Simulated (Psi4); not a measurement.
# M06-2X/6-31G(d) (spherical functions) run of C3H7B (SMILES C=CBC)

Aim: the energy change on altering one bond length of C3H7B at M06-2X/6-31G* (spherical functions), from 2 runs. The job is set up through a Python script.

Program for the calculation: Psi4 1.11.

1 further run of the same task is left out (it didn't finish).

**1. The structure to begin with**

C3H7B has 11 atoms, charge 0, and is taken as a singlet. SMILES: `C=CBC`. The coordinates come from a PBE0-D4/def2-TZVP relaxation. This is one conformer, not always the lowest.

Bond lengths: C1–C2 1.337 Å, C2–B3 1.544 Å, B3–C4 1.560 Å, C1–H5 1.087 Å, C1–H6 1.087 Å, C2–H7 1.091 Å, B3–H8 1.203 Å, C4–H9 1.098 Å, C4–H10 1.090 Å, C4–H11 1.098 Å. Some angles: C1–C2–B3 121.1°, C2–B3–C4 121.9°, C1–C2–H7 117.6°, B3–C2–H7 121.2°, C2–C1–H5 123.0°, C2–C1–H6 120.6°, C2–B3–H8 116.7°, C4–B3–H8 121.5°, B3–C4–H9 109.7°, B3–C4–H10 115.5°.

**2. Energy and forces at M06-2X/6-31G(d) (spherical functions)**

Input file c3h7b.py:

```python
import psi4

psi4.set_memory(2200000000)
psi4.set_num_threads(1)
psi4.core.set_output_file('c3h7b.out', False)

molecule = psi4.geometry("""
0 1
C     -1.811200     0.396800     0.970100
C     -0.942800    -0.124700     0.097600
B      0.556800     0.239600     0.148600
C      1.587000    -0.368900    -0.853000
H     -2.871700     0.158400     0.964800
H     -1.475800     1.092700     1.734300
H     -1.331100    -0.818800    -0.648500
H      0.894500     1.017600     1.001800
H      1.279900    -0.144300    -1.882900
H      2.618100    -0.040700    -0.722200
H      1.561700    -1.464800    -0.790200
symmetry c1
""")

options = {'basis': '6-31G*', 'reference': 'rks', 'puream': True, 'e_convergence': 1e-09, 'd_convergence': 1e-08, 'scf_type': 'pk', 'dft_radial_points': 99, 'dft_spherical_points': 590}
psi4.set_options(options)

result, w = psi4.gradient("m06-2x", return_wfn=True)
psi4.oeprop(w, "QUADRUPOLE", "LOWDIN_CHARGES", "MAYER_INDICES", title="M06-2X")
print('gradient / Eh bohr^-1')
print(result.np.round(6))
print(f'energy = {w.energy():.10f} Eh')
for k, v in sorted(psi4.core.scalar_variables().items()):
    print(f'{k:45s} {v:18.10f}')
```

On the command line:

```sh
$ python c3h7b.py
```

c3h7b.out, shortened:

```text
[...]
  Running in c1 symmetry.
[...]
  Nuclear repulsion =   98.722250610762131
[...]
  Multiplicity = 1
[...]
  Nalpha       = 15
  Nbeta        = 15
[...]
    Number of basis functions: 70
[...]
   @RKS iter   1:  -143.05758800294973   -6.43983e-01   8.79913e-03 DIIS/ADIIS
[...]
   @RKS iter  11:  -143.26931426045741   -8.55493e-12   8.33555e-09 DIIS
[...]
    Orbital Energies [Eh]
    ---------------------
    Doubly Occupied:
       1A    -10.552849     2A    -10.519487     3A    -10.502515
       4A     -7.027208     5A     -0.857462     6A     -0.781512
       7A     -0.655470     8A     -0.559311     9A     -0.497834
      10A     -0.477426    11A     -0.453537    12A     -0.436735
      13A     -0.372040    14A     -0.361752    15A     -0.336927
[...]
  @RKS Final Energy:  -143.26931426045741
   => Energetics <=
    Nuclear Repulsion Energy =             98.7222506107621314
    One-Electron Energy =                -386.1466463243700673
    Two-Electron Energy =                 155.1833871952687787
    DFT Exchange-Correlation Energy =     -11.0283057421182082
    Empirical Dispersion Energy =           0.0000000000000000
    VV10 Nonlocal Energy =                  0.0000000000000000
    Total Energy =                       -143.2693142604574064
[...]
  -Total Gradient:
     Atom            X                  Y                   Z
    ------   -----------------  -----------------  -----------------
       1        0.001553828302    -0.001067789061    -0.001899681564
       2        0.001174406322     0.002657164435     0.002930960737
       3       -0.001596926018    -0.004602819591    -0.005080185087
       4       -0.001869064068     0.002286847281     0.003201237025
       5        0.001009684086    -0.000116431306    -0.000316393537
       6        0.000067957052    -0.000706078206    -0.000811049969
       7        0.000361473158     0.000692293469     0.000744542830
       8        0.000388530026     0.001018202449     0.001086393877
       9        0.000013843870    -0.000562402497     0.000686414799
      10       -0.000890153138    -0.000285704610    -0.000107311392
      11       -0.000272297971     0.000713722677    -0.000388420744
[...]
 Multipole Moments:
 ------------------------------------------------------------------------------------
     Multipole            Electronic (a.u.)      Nuclear  (a.u.)        Total (a.u.)
 ------------------------------------------------------------------------------------
 L = 1.  Multiply by 2.5417464519 to convert [e a0] to [Debye]
 Dipole X            :         -1.1108303            0.8485777           -0.2622526
 Dipole Y            :          0.4393941           -0.5481407           -0.1087466
 Dipole Z            :          0.8046404           -0.8643149           -0.0596746
 Magnitude           :                                                    0.2901091
 L = 2.  Multiply by 1.3450342976 to convert [e a0^2] to [Debye ang]
 Quadrupole XX       :       -251.4313608          232.8119514          -18.6194094
 Quadrupole XY       :         32.0141979          -32.3308098           -0.3166119
[...]
```

On the terminal:

```text
gradient / Eh bohr^-1
[[ 1.554e-03 -1.068e-03 -1.900e-03]
 [ 1.174e-03  2.657e-03  2.931e-03]
 [-1.597e-03 -4.603e-03 -5.080e-03]
 [-1.869e-03  2.287e-03  3.201e-03]
 [ 1.010e-03 -1.160e-04 -3.160e-04]
 [ 6.800e-05 -7.060e-04 -8.110e-04]
 [ 3.610e-04  6.920e-04  7.450e-04]
 [ 3.890e-04  1.018e-03  1.086e-03]
 [ 1.400e-05 -5.620e-04  6.860e-04]
 [-8.900e-04 -2.860e-04 -1.070e-04]
 [-2.720e-04  7.140e-04 -3.880e-04]]
energy = -143.2693142605 Eh
CURRENT ENERGY                                   -143.2693142605
CURRENT REFERENCE ENERGY                         -143.2693142605
DD SOLVATION ENERGY                                 0.0000000000
DFT FUNCTIONAL TOTAL ENERGY                      -143.2693142605
DFT TOTAL ENERGY                                 -143.2693142605
DFT VV10 ENERGY                                     0.0000000000
DFT XC ENERGY                                     -11.0283057421
GRID ELECTRONS ALPHA                               14.9999992145
GRID ELECTRONS BETA                                14.9999992145
GRID ELECTRONS TOTAL                               29.9999984290
NUCLEAR REPULSION ENERGY                           98.7222506108
ONE-ELECTRON ENERGY                              -386.1466463244
PCM POLARIZATION ENERGY                             0.0000000000
PE ENERGY                                           0.0000000000
SCF ITERATION ENERGY                             -143.2693142605
SCF ITERATIONS                                     11.0000000000
SCF TOTAL ENERGY                                 -143.2693142605
TWO-ELECTRON ENERGY                               155.1833871953
XC GRID RADIAL POINTS                              99.0000000000
XC GRID SPHERICAL POINTS                          590.0000000000
XC GRID TOTAL POINTS                           604777.0000000000
```

It took 53 s on 1 thread of Intel Xeon Platinum 8259CL at 2.50GHz (Skylake/Cascade Lake), shared host; peak memory 1.6 GiB.

**3. The distorted shape at the same level**

Input file c3h7b.xyz:

```xyz
11
C3H7B
C     -1.765140     0.363114     1.124567
C     -0.896740    -0.158386     0.252067
B      0.602860     0.205914     0.303067
C      1.633060    -0.402586    -0.698533
H     -2.825640     0.124714     1.119267
H     -1.429740     1.059014     1.888767
H     -1.285040    -0.852486    -0.494033
H      0.940560     0.983914     1.156267
H      1.279900    -0.144300    -1.882900
H      2.664160    -0.074386    -0.567733
H      1.607760    -1.498486    -0.635733
```

Input file run.py:

```python
import psi4

psi4.set_memory('2200 MB')
psi4.set_num_threads(1)
psi4.core.set_output_file('run.log', False)

with open('c3h7b.xyz') as f:
    atoms = ''.join(f.readlines()[2:])
molecule = psi4.geometry('0 1\n' + atoms + 'symmetry c1\nno_reorient\nno_com')

psi4.set_options({
    'puream': True,
    'e_convergence': 1e-09,
    'd_convergence': 1e-08,
    'scf_type': 'pk',
    'dft_radial_points': 99,
    'dft_spherical_points': 590,
})

result, w = psi4.gradient("m06-2x/6-31G*", return_wfn=True)
psi4.oeprop(w, "QUADRUPOLE", "LOWDIN_CHARGES", "DIPOLE")
print('gradient / Eh bohr^-1')
print(result.np.round(6))
print(f'energy = {w.energy():.10f} Eh')
```

On the command line:

```sh
$ python run.py
```

run.log, shortened:

```text
[...]
  Running in c1 symmetry.
[...]
  Nuclear repulsion =   98.188331170126943
[...]
  Multiplicity = 1
[...]
  Nalpha       = 15
  Nbeta        = 15
[...]
    Number of basis functions: 70
[...]
   @RKS iter   1:  -143.04470642521565   -7.00248e-01   8.69035e-03 ADIIS/DIIS
[...]
   @RKS iter  11:  -143.25730740361192   -9.54969e-12   8.82032e-09 DIIS
[...]
    Orbital Energies [Eh]
    ---------------------
    Doubly Occupied:
       1A    -10.552609     2A    -10.519421     3A    -10.519122
       4A     -7.028099     5A     -0.857216     6A     -0.771128
       7A     -0.654824     8A     -0.558886     9A     -0.497867
      10A     -0.476278    11A     -0.441695    12A     -0.429896
      13A     -0.372575    14A     -0.361102    15A     -0.336264
[...]
  @RKS Final Energy:  -143.25730740361192
   => Energetics <=
    Nuclear Repulsion Energy =             98.1883311701269434
    One-Electron Energy =                -385.1050975183396758
    Two-Electron Energy =                 154.6642533508060637
    DFT Exchange-Correlation Energy =     -11.0047944062052601
    Empirical Dispersion Energy =           0.0000000000000000
    VV10 Nonlocal Energy =                  0.0000000000000000
    Total Energy =                       -143.2573074036119181
[...]
  -Total Gradient:
     Atom            X                  Y                   Z
    ------   -----------------  -----------------  -----------------
       1        0.001518807197    -0.001033368272    -0.001956332655
       2        0.001072149108     0.002973917793     0.002502408346
       3       -0.000140512711    -0.005566806961    -0.001955851515
       4        0.014969035126    -0.009825633781     0.057921377815
       5        0.000999926275    -0.000173186670    -0.000278493766
       6        0.000099573410    -0.000720097109    -0.000826259534
       7        0.000215201231     0.000600497046     0.000840555234
       8       -0.000082787646     0.001232090226     0.001167329080
       9       -0.018779329025     0.013357531110    -0.062728968574
      10       -0.000342942024    -0.001021402902     0.002748529477
      11        0.000428592469     0.000189416561     0.002607072500
[...]
```

On the terminal:

```text
gradient / Eh bohr^-1
[[ 1.5190e-03 -1.0330e-03 -1.9560e-03]
 [ 1.0720e-03  2.9740e-03  2.5020e-03]
 [-1.4100e-04 -5.5670e-03 -1.9560e-03]
 [ 1.4969e-02 -9.8260e-03  5.7921e-02]
 [ 1.0000e-03 -1.7300e-04 -2.7800e-04]
 [ 1.0000e-04 -7.2000e-04 -8.2600e-04]
 [ 2.1500e-04  6.0000e-04  8.4100e-04]
 [-8.3000e-05  1.2320e-03  1.1670e-03]
 [-1.8779e-02  1.3358e-02 -6.2729e-02]
 [-3.4300e-04 -1.0210e-03  2.7490e-03]
 [ 4.2900e-04  1.8900e-04  2.6070e-03]]
energy = -143.2573074036 Eh
```

Wall time 57 s (1 thread of Intel Xeon Platinum 8259CL at 2.50GHz (Skylake/Cascade Lake), shared host); peak memory 1.6 GiB.

**4. What came out**

Level: M06-2X/6-31G* (spherical functions).

| quantity | value |
| --- | --- |
| first shape: total energy | -143.26931 Eh |
| first shape: dipole moment | 0.74 D |
| first shape: HOMO energy | -9.17 eV |
| first shape: LUMO energy | -0.32 eV |
| first shape: HOMO–LUMO gap | 8.85 eV |
| first shape: largest force on an atom | 0.362 eV/Å |
| distorted shape: total energy | -143.25731 Eh |
| distorted shape: dipole moment | 0.69 D |
| distorted shape: HOMO energy | -9.15 eV |
| distorted shape: LUMO energy | -0.35 eV |
| distorted shape: HOMO–LUMO gap | 8.80 eV |
| distorted shape: largest force on an atom | 3.436 eV/Å |
| energy change with the C4–H9 bond stretched from 1.098 to 1.263 Å | 0.327 eV |

What this shows: With the C4–H9 bond stretched from 1.098 to 1.263 Å the energy rises by 0.33 eV (7.5 kcal/mol). The first shape isn't relaxed at this level, so the change isn't measured from a minimum. The largest force (first shape) is 0.36 eV/Å: the shape isn't a stationary point for this species at this level.
